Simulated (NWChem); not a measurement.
Relativistic effects in bromotrifluoromethane (CBrF$_{3}$)

```xyz
5

F      1.2957    -0.5533     1.0725
C      0.8140     0.0419     0.0000
F      1.2957    -0.5533    -1.0725
F      1.2001     1.3019     0.0000
Br    -1.1145    -0.0574     0.0000
```
Charge 0, spin multiplicity 1.

Everything below was run with NWChem. Structure: optimised with PBE0/def2-SVP, a minimum by its harmonic frequencies.

Functional PBE0, all-electron basis x2c-SVPall-2c, contracted for the X2C Hamiltonian and used here with ZORA. The ion keeps the geometry and has multiplicity 2 in the scalar run; the spin-orbit run starts from the same electron counts.

Relative cost: rough, from shared machines, SCF included, scalar ZORA = 1.

The stability of the SCF solutions was not checked.

| Hamiltonian | ΔSCF ionisation energy (eV) | HOMO (eV) | LUMO (eV) | gap (eV) | relative cost |
|---|---|---|---|---|---|
| scalar ZORA | 11.89 | -9.03 | -0.52 | 8.50 | 1 |
| spin-orbit ZORA | … | … | … | … | under 3 |

Question: What belongs in the gaps?

Answer: 
- spin-orbit ZORA, ΔSCF ionisation energy (eV): 11.79
- spin-orbit ZORA, HOMO (eV): -8.87
- spin-orbit ZORA, LUMO (eV): -0.52
- spin-orbit ZORA, gap (eV): 8.35
